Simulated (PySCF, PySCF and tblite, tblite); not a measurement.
**3-methoxy-2,5-dimethylfuran (C7H10O2): conformers and averaged spectra**

Which conformers does 3-methoxy-2,5-dimethylfuran (C7H10O2) (`COc1cc(C)oc1C`) populate, and what do their averaged NMR parameters look like?

Computed with tblite 0.8.0 (tight binding) and PySCF 2.14.0 (DFT, with response routines of our own); each step states its level. Atoms count from 0 throughout.

## 1. The molecule as given

19 atoms, charge 0, multiplicity 1; geometry from: MMFF94s geometry.

Bonds of the start (Å): C0–H10 1.09, C0–H11 1.09, C0–H9 1.11, C0–O1 1.42, C2–C3 1.41, C2–C7 1.37, C3–C4 1.38, C3–H12 1.08, C4–C5 1.47, C4–O6 1.36, C5–H13 1.10, C5–H14 1.10, C5–H15 1.10, C7–C8 1.48, C8–H16 1.09, C8–H17 1.10, C8–H18 1.10, O1–C2 1.37, O6–C7 1.36.

## 2. GFN2-xTB relaxation, conformer 1

Job settings and geometry (Å):

```
{"job": {"xc": "GFN2-xTB", "basis": "xTB", "kind": "relax"}, "charge": 0, "multiplicity": 1}
C     -1.914600     2.158700     0.567400
O     -1.912800     0.767600     0.305600
C     -0.659400     0.238500     0.171500
C      0.611600     0.850400     0.213100
C      1.518600    -0.173800     0.007100
C      2.987700    -0.222800    -0.075200
O      0.870000    -1.351600    -0.189600
C     -0.460100    -1.092500    -0.077900
C     -1.361700    -2.256500    -0.251000
H     -2.971400     2.472300     0.673700
H     -1.489400     2.717600    -0.268800
H     -1.414100     2.396200     1.508300
H      0.856500     1.880000     0.407900
H      3.320200    -0.582400    -1.056900
H      3.424400     0.777900     0.089700
H      3.388100    -0.895500     0.703900
H     -1.154900    -3.012600     0.507100
H     -1.232100    -2.706500    -1.241400
H     -2.416500    -1.955500    -0.148100
```

Launch:

```sh
$ OMP_NUM_THREADS=1 python ens_run.py task.json out
```

The driver reads the study from task.json and runs its stages one after another.

Log:

```text
step      E/eV     max force
  0    -767.71438    1.099
  1    -767.76624    0.707
  2    -767.77611    0.246
  3    -767.78085    0.141
  4    -767.78352    0.164
  5    -767.78607    0.115
  6    -767.78718    0.072
  7    -767.78816    0.060
  8    -767.78905    0.075
  9    -767.78992    0.067
 10    -767.79077    0.071
 11    -767.79165    0.059
 12    -767.79246    0.063
 13    -767.79315    0.061
 14    -767.79378    0.058
 15    -767.79442    0.057
 16    -767.79507    0.054
 17    -767.79574    0.051
 18    -767.79641    0.059
 19    -767.79697    0.055
 20    -767.79732    0.052
 21    -767.79751    0.033
 22    -767.79751    0.033
 23    -767.79759    0.023
 24    -767.79773    0.017
 25    -767.79776    0.016
 26    -767.79785    0.018
 27    -767.79788    0.015
 28    -767.79791    0.012
 29    -767.79792    0.008
 30    -767.79794    0.009
 31    -767.79795    0.010
 32    -767.79796    0.007
 33    -767.79797    0.006
 34    -767.79797    0.006
 35    -767.79798    0.007
 36    -767.79799    0.006
 37    -767.79799    0.005
 38    -767.79799    0.004
```

The energy fell by 0.084 eV, and the atoms moved 0.05 Å (root mean square).

**GFN2-xTB relaxation, conformer 2**

Job settings and geometry (Å):

```
{"job": {"xc": "GFN2-xTB", "basis": "xTB", "kind": "relax"}, "charge": 0, "multiplicity": 1}
C     -2.795800    -0.460300    -0.009100
O     -1.729600    -1.027900    -0.739000
C     -0.491100    -0.570800    -0.387800
C      0.680100    -1.329200    -0.513600
C      1.712200    -0.527500    -0.084500
C      3.164800    -0.720100     0.037800
O      1.236500     0.706300     0.242400
C     -0.111200     0.691700     0.050500
C     -0.797200     1.965000     0.314400
H     -3.684400    -1.098800    -0.148700
H     -3.056100     0.529200    -0.406300
H     -2.605400    -0.415900     1.069300
H      0.757500    -2.359000    -0.829900
H      3.489900    -0.555100     1.072300
H      3.455500    -1.726700    -0.244100
H      3.706700    -0.016200    -0.590300
H     -0.081200     2.774000     0.508100
H     -1.450800     1.879400     1.191100
H     -1.410000     2.271200    -0.540000
```

Log:

```text
step      E/eV     max force
  0    -767.61808    1.298
  1    -767.67350    0.686
  2    -767.68735    0.252
  3    -767.69746    0.189
  4    -767.70111    0.169
  5    -767.70365    0.094
  6    -767.70504    0.091
  7    -767.70640    0.101
  8    -767.70750    0.083
  9    -767.70831    0.065
 10    -767.70892    0.055
 11    -767.70957    0.060
 12    -767.71038    0.080
 13    -767.71130    0.087
 14    -767.71224    0.090
 15    -767.71321    0.087
 16    -767.71423    0.074
 17    -767.71511    0.071
 18    -767.71565    0.042
 19    -767.71591    0.036
 20    -767.71591    0.036
 21    -767.71601    0.033
 22    -767.71626    0.026
 23    -767.71633    0.034
 24    -767.71650    0.034
 25    -767.71664    0.029
 26    -767.71680    0.032
 27    -767.71693    0.029
 28    -767.71705    0.030
 29    -767.71717    0.033
 30    -767.71733    0.030
 31    -767.71748    0.032
 32    -767.71762    0.027
 33    -767.71779    0.031
 34    -767.71800    0.036
 35    -767.71823    0.040
 36    -767.71844    0.040
 37    -767.71863    0.037
 38    -767.71885    0.035
 39    -767.71911    0.043
 40    -767.71937    0.042
 41    -767.71961    0.039
 42    -767.71986    0.042
 43    -767.72022    0.047
 44    -767.72070    0.053
 45    -767.72117    0.050
 46    -767.72150    0.040
 47    -767.72179    0.052
 48    -767.72209    0.057
 49    -767.72242    0.049
 50    -767.72273    0.034
 51    -767.72296    0.034
 52    -767.72315    0.035
 53    -767.72333    0.034
 54    -767.72353    0.033
 55    -767.72371    0.041
 56    -767.72385    0.050
 57    -767.72404    0.034
 58    -767.72432    0.029
 59    -767.72453    0.031
 60    -767.72471    0.031
 61    -767.72484    0.029
 62    -767.72499    0.026
 63    -767.72515    0.024
 64    -767.72528    0.023
 65    -767.72538    0.022
 66    -767.72544    0.018
 67    -767.72549    0.015
 68    -767.72553    0.014
 69    -767.72555    0.014
 70    -767.72559    0.014
 71    -767.72563    0.016
 72    -767.72569    0.021
 73    -767.72575    0.022
 74    -767.72583    0.023
 75    -767.72592    0.021
 76    -767.72602    0.025
 77    -767.72611    0.022
 78    -767.72617    0.017
 79    -767.72622    0.015
 80    -767.72626    0.018
 81    -767.72630    0.014
 82    -767.72632    0.013
 83    -767.72634    0.012
 84    -767.72636    0.015
 85    -767.72639    0.014
 86    -767.72641    0.010
 87    -767.72642    0.013
 88    -767.72644    0.012
 89    -767.72646    0.013
 90    -767.72648    0.011
 91    -767.72650    0.013
 92    -767.72652    0.011
 93    -767.72654    0.011
 94    -767.72655    0.008
 95    -767.72656    0.006
 96    -767.72657    0.006
 97    -767.72657    0.006
 98    -767.72658    0.007
 99    -767.72659    0.007
100    -767.72659    0.005
101    -767.72660    0.005
102    -767.72660    0.005
103    -767.72660    0.007
104    -767.72661    0.005
105    -767.72661    0.002
```

The energy fell by 0.109 eV, and the atoms moved 0.20 Å (root mean square).

## 3. Shieldings, conformer 1: CAM-B3LYP/pcSseg-1 in cyclohexane

Job settings and geometry (Å):

```
{"job": {"xc": "CAM-B3LYP", "basis": "pcSseg-1", "solvent": "cyclohexane", "kind": "nmr", "pop": true}, "charge": 0, "multiplicity": 1}
C     -1.909345     2.145623     0.565319
O     -1.895834     0.762008     0.313739
C     -0.660124     0.201856     0.160489
C      0.625484     0.810067     0.214931
C      1.525148    -0.190926    -0.002748
C      3.011044    -0.180853    -0.063554
O      0.882937    -1.362345    -0.185654
C     -0.451780    -1.127953    -0.086763
C     -1.407065    -2.254918    -0.248934
H     -2.957719     2.423834     0.660693
H     -1.458499     2.706873    -0.260180
H     -1.383389     2.388627     1.494866
H      0.855553     1.840771     0.390446
H      3.354108    -0.532844    -1.035748
H      3.377994     0.827592     0.100386
H      3.426740    -0.841062     0.696768
H     -1.227055    -3.023950     0.501743
H     -1.301586    -2.711503    -1.232714
H     -2.416416    -1.871647    -0.136483
```

Log:

```text
coarse grid: 15976 points
cycle   1  E = -422.7560257103  dE =  1.834e+00  |g| = 6.661e-01  |ddm| = 4.054e+00
cycle   2  E = -422.7454648960  dE =  1.056e-02  |g| = 7.635e-01  |ddm| = 1.063e+00
cycle   3  E = -422.8391891130  dE = -9.372e-02  |g| = 8.735e-02  |ddm| = 5.677e-01
cycle   4  E = -422.8404300442  dE = -1.241e-03  |g| = 3.417e-02  |ddm| = 7.394e-02
cycle   5  E = -422.8406718891  dE = -2.418e-04  |g| = 1.123e-02  |ddm| = 3.300e-02
cycle   6  E = -422.8406955792  dE = -2.369e-05  |g| = 3.925e-03  |ddm| = 1.103e-02
cycle   7  E = -422.8406986493  dE = -3.070e-06  |g| = 6.316e-04  |ddm| = 3.478e-03
final grid: 154592 points
cycle   8  E = -422.9361356815  dE = -4.289e-05  |g| = 5.333e-03  |ddm| = 2.305e-02
cycle   9  E = -422.9361355616  dE =  1.198e-07  |g| = 5.712e-03  |ddm| = 7.001e-03
cycle  10  E = -422.9361415195  dE = -5.958e-06  |g| = 8.091e-04  |ddm| = 3.816e-03
cycle  11  E = -422.9361416321  dE = -1.126e-07  |g| = 1.345e-04  |ddm| = 6.360e-04
cycle  12  E = -422.9361416359  dE = -3.858e-09  |g| = 6.544e-05  |ddm| = 1.816e-04
cycle  13  E = -422.9361416368  dE = -8.885e-10  |g| = 1.323e-05  |ddm| = 6.447e-05
converged SCF energy = -422.9361416368

GIAO shielding tensors (ppm)
atom      isotropic    diamagn.    paramagn.     s11        s22        s33       span
  0 C      126.147     243.909    -117.762     98.990     99.724    179.725     80.735
  1 O      285.723     399.501    -113.778    209.282    322.651    325.237    115.955
  2 C       28.630     259.862    -231.232    -33.278     29.243     89.925    123.203
  3 C       80.671     260.999    -180.328     -0.666     87.583    155.098    155.764
  4 C       27.125     261.819    -234.693    -50.779     32.386     99.769    150.549
  5 C      168.955     245.006     -76.052    158.217    159.228    189.419     31.201
  6 O       47.931     405.621    -357.690    -72.762    -17.068    233.623    306.385
  7 C       42.474     259.087    -216.613    -15.469     47.402     95.488    110.957
  8 C      173.516     245.873     -72.358    160.652    172.588    187.308     26.656
  9 H       27.571      27.944      -0.373     23.166     25.825     33.722     10.556
 10 H       27.916      30.285      -2.370     24.565     25.483     33.700      9.135
 11 H       27.919      30.046      -2.127     24.571     25.485     33.701      9.131
 12 H       25.749      35.994     -10.245     22.764     25.495     28.987      6.223
 13 H       29.348      27.757       1.591     24.981     27.354     35.709     10.728
 14 H       29.624      28.612       1.013     24.806     29.024     35.042     10.236
 15 H       29.348      27.479       1.870     24.984     27.349     35.711     10.727
 16 H       29.545      28.170       1.376     25.002     27.237     36.397     11.395
 17 H       29.545      28.444       1.101     25.003     27.232     36.399     11.396
 18 H       29.290      29.765      -0.475     23.871     29.836     34.163     10.293
```

It took 48 s on 1 thread of Arm Neoverse V1, shared host; peak memory 1.2 GiB.

Key values: HOMO -6.80 eV, LUMO 1.71 eV; dipole 1.96 D.

## 4. Shieldings, conformer 2: CAM-B3LYP/pcSseg-1 in cyclohexane

Job settings and geometry (Å):

```
{"job": {"xc": "CAM-B3LYP", "basis": "pcSseg-1", "solvent": "cyclohexane", "kind": "nmr", "pop": false}, "charge": 0, "multiplicity": 1}
C     -2.854625    -0.450685    -0.087031
O     -1.704275    -1.185387    -0.422472
C     -0.490380    -0.601812    -0.213503
C      0.711670    -1.356214    -0.352484
C      1.734988    -0.499669    -0.094293
C      3.208633    -0.697513    -0.077895
O      1.247084     0.722775     0.195412
C     -0.115824     0.671638     0.123779
C     -0.817198     1.964292     0.390034
H     -3.697159    -1.098239    -0.326944
H     -2.930917     0.471884    -0.668397
H     -2.878015    -0.212037     0.980720
H      0.769514    -2.391723    -0.613213
H      3.604484    -0.531713     0.923578
H      3.444094    -1.709912    -0.390380
H      3.692931     0.008477    -0.750900
H     -0.080382     2.668285     0.769652
H     -1.607947     1.856309     1.128569
H     -1.246479     2.380495    -0.521695
```

Log:

```text
coarse grid: 15976 points
cycle   1  E = -422.7502898920  dE =  1.828e+00  |g| = 6.729e-01  |ddm| = 4.065e+00
cycle   2  E = -422.7377176379  dE =  1.257e-02  |g| = 7.754e-01  |ddm| = 1.042e+00
cycle   3  E = -422.8351781107  dE = -9.746e-02  |g| = 8.188e-02  |ddm| = 5.525e-01
cycle   4  E = -422.8362677288  dE = -1.090e-03  |g| = 3.260e-02  |ddm| = 7.068e-02
cycle   5  E = -422.8364929461  dE = -2.252e-04  |g| = 9.309e-03  |ddm| = 3.028e-02
cycle   6  E = -422.8365096025  dE = -1.666e-05  |g| = 3.627e-03  |ddm| = 9.531e-03
cycle   7  E = -422.8365123677  dE = -2.765e-06  |g| = 7.164e-04  |ddm| = 3.273e-03
final grid: 154592 points
cycle   8  E = -422.9325150533  dE = -4.376e-05  |g| = 5.158e-03  |ddm| = 2.158e-02
cycle   9  E = -422.9325150762  dE = -2.291e-08  |g| = 5.443e-03  |ddm| = 6.684e-03
cycle  10  E = -422.9325205216  dE = -5.445e-06  |g| = 7.814e-04  |ddm| = 3.521e-03
cycle  11  E = -422.9325206259  dE = -1.043e-07  |g| = 1.392e-04  |ddm| = 6.348e-04
cycle  12  E = -422.9325206301  dE = -4.238e-09  |g| = 4.736e-05  |ddm| = 1.629e-04
cycle  13  E = -422.9325206306  dE = -5.073e-10  |g| = 1.046e-05  |ddm| = 4.816e-05
converged SCF energy = -422.9325206306

GIAO shielding tensors (ppm)
atom      isotropic    diamagn.    paramagn.     s11        s22        s33       span
  0 C      125.886     244.354    -118.467    100.034    100.880    176.745     76.712
  1 O      279.995     397.987    -117.992    207.732    307.001    325.252    117.520
  2 C       28.652     256.525    -227.874    -33.056     26.419     92.591    125.647
  3 C       72.284     256.652    -184.368     -3.659     81.992    138.520    142.179
  4 C       27.298     260.608    -233.310    -52.671     32.559    102.006    154.676
  5 C      169.382     244.232     -74.850    158.556    160.064    189.525     30.969
  6 O       47.862     405.538    -357.676    -60.990     10.734    193.840    254.830
  7 C       48.181     263.167    -214.986     -5.159     49.911     99.791    104.950
  8 C      169.716     247.025     -77.309    159.072    162.108    187.967     28.895
  9 H       27.660      27.948      -0.289     23.383     26.011     33.586     10.203
 10 H       27.582      30.381      -2.799     23.468     26.974     32.304      8.835
 11 H       27.755      30.389      -2.633     24.236     26.201     32.829      8.593
 12 H       25.772      34.495      -8.723     23.225     26.073     28.018      4.792
 13 H       29.450      27.439       2.011     25.136     27.413     35.800     10.664
 14 H       29.658      27.467       2.191     24.847     28.857     35.270     10.423
 15 H       29.466      27.436       2.030     25.025     27.695     35.678     10.653
 16 H       29.442      29.500      -0.058     24.440     28.886     35.000     10.561
 17 H       29.001      30.097      -1.096     23.971     28.721     34.312     10.340
 18 H       29.036      29.565      -0.529     24.731     27.203     35.175     10.444
```

It took 46 s on 1 thread of Arm Neoverse V1, shared host; peak memory 1.2 GiB.

Key values: HOMO -6.96 eV, LUMO 1.88 eV; dipole 1.13 D.

## 5. Couplings, conformer 1: B3LYP/6-31G*+pcJ-1

Job settings and geometry (Å):

```
{"job": {"xc": "B3LYP", "basis": {"default": "6-31G*", "H": "pcJ-1"}, "nuclei": ["H", "F", "P", "Si", "B"], "kind": "j"}, "charge": 0, "multiplicity": 1}
C     -1.909345     2.145623     0.565319
O     -1.895834     0.762008     0.313739
C     -0.660124     0.201856     0.160489
C      0.625484     0.810067     0.214931
C      1.525148    -0.190926    -0.002748
C      3.011044    -0.180853    -0.063554
O      0.882937    -1.362345    -0.185654
C     -0.451780    -1.127953    -0.086763
C     -1.407065    -2.254918    -0.248934
H     -2.957719     2.423834     0.660693
H     -1.458499     2.706873    -0.260180
H     -1.383389     2.388627     1.494866
H      0.855553     1.840771     0.390446
H      3.354108    -0.532844    -1.035748
H      3.377994     0.827592     0.100386
H      3.426740    -0.841062     0.696768
H     -1.227055    -3.023950     0.501743
H     -1.301586    -2.711503    -1.232714
H     -2.416416    -1.871647    -0.136483
```

Log:

```text
coarse grid: 15976 points
cycle   1  E = -423.1590726872  dE =  1.507e+00  |g| = 7.073e-01  |ddm| = 4.116e+00
cycle   2  E = -423.0812519581  dE =  7.782e-02  |g| = 9.732e-01  |ddm| = 1.427e+00
cycle   3  E = -423.2605548941  dE = -1.793e-01  |g| = 1.527e-01  |ddm| = 8.836e-01
cycle   4  E = -423.2652133942  dE = -4.659e-03  |g| = 4.199e-02  |ddm| = 1.540e-01
cycle   5  E = -423.2655256030  dE = -3.122e-04  |g| = 2.213e-02  |ddm| = 5.263e-02
cycle   6  E = -423.2656381272  dE = -1.125e-04  |g| = 5.229e-03  |ddm| = 2.553e-02
cycle   7  E = -423.2656438739  dE = -5.747e-06  |g| = 1.475e-03  |ddm| = 5.668e-03
final grid: 154592 points
cycle   8  E = -423.1907233346  dE = -5.077e-05  |g| = 7.762e-03  |ddm| = 3.860e-02
cycle   9  E = -423.1907158549  dE =  7.480e-06  |g| = 9.875e-03  |ddm| = 1.383e-02
cycle  10  E = -423.1907377570  dE = -2.190e-05  |g| = 1.548e-03  |ddm| = 8.265e-03
cycle  11  E = -423.1907382403  dE = -4.833e-07  |g| = 1.608e-04  |ddm| = 1.490e-03
cycle  12  E = -423.1907382429  dE = -2.635e-09  |g| = 1.176e-04  |ddm| = 2.592e-04
cycle  13  E = -423.1907382460  dE = -3.076e-09  |g| = 3.459e-05  |ddm| = 1.385e-04
cycle  14  E = -423.1907382462  dE = -2.360e-10  |g| = 9.730e-06  |ddm| = 3.500e-05
converged SCF energy = -423.1907382462

Indirect spin-spin couplings (Hz)
  i      j    bonds     total        FC       PSO       DSO        SD
  9 H   10 H    2    -12.170   -11.586     1.960    -2.544         -
  9 H   11 H    2    -12.180   -11.595     1.959    -2.544         -
  9 H   12 H    5     -0.176     0.160     0.753    -1.089         -
  9 H   13 H    7     -0.250     0.012     0.553    -0.815         -
  9 H   14 H    7     -0.207     0.000     0.450    -0.658         -
  9 H   15 H    7     -0.250     0.012     0.553    -0.814         -
  9 H   16 H    6     -0.314    -0.057     0.555    -0.812         -
  9 H   17 H    6     -0.315    -0.058     0.555    -0.813         -
 10 H   11 H    2     -8.635    -8.156     1.862    -2.342         -
 10 H   12 H    5      0.700     0.099    -1.173     1.773         -
 10 H   15 H    7     -0.199     0.013     0.447    -0.659         -
 10 H   18 H    6     -0.209     0.011     0.464    -0.684         -
 11 H   12 H    5      0.700     0.101    -1.170     1.770         -
 11 H   13 H    7     -0.198     0.014     0.447    -0.660         -
 11 H   18 H    6     -0.208     0.011     0.462    -0.681         -
 12 H   13 H    4     -1.983    -1.614     0.752    -1.121         -
 12 H   14 H    4      0.341     0.008    -0.787     1.120         -
 12 H   15 H    4     -1.989    -1.622     0.750    -1.117         -
 12 H   16 H    5      0.235     0.712     0.887    -1.363         -
 12 H   17 H    5      0.235     0.711     0.887    -1.363         -
 13 H   14 H    2    -14.497   -13.991     2.166    -2.672         -
 13 H   15 H    2    -18.053   -17.677     2.149    -2.525         -
 13 H   16 H    6      1.874     2.080     0.446    -0.652         -
 13 H   17 H    6      2.170     2.272     0.172    -0.275         -
 13 H   18 H    6     -0.237     0.061     0.624    -0.922         -
 14 H   15 H    2    -14.493   -13.988     2.167    -2.672         -
 14 H   16 H    6     -0.243     0.056     0.624    -0.922         -
 14 H   17 H    6     -0.243     0.055     0.623    -0.921         -
 15 H   16 H    6      2.172     2.274     0.172    -0.275         -
 15 H   17 H    6      1.886     2.092     0.447    -0.654         -
 15 H   18 H    6     -0.238     0.060     0.624    -0.922         -
 16 H   17 H    2    -17.039   -16.684     2.129    -2.484         -
 16 H   18 H    2    -14.590   -14.125     2.081    -2.545         -
 17 H   18 H    2    -14.587   -14.122     2.081    -2.545         -
```

Run time: 48 s. Hardware: 1 thread of Arm Neoverse V1, shared host; peak memory 1.1 GiB.

In short: HOMO -5.03 eV, LUMO 0.72 eV; dipole 1.59 D.

(Part 1 of 2 ends here.)
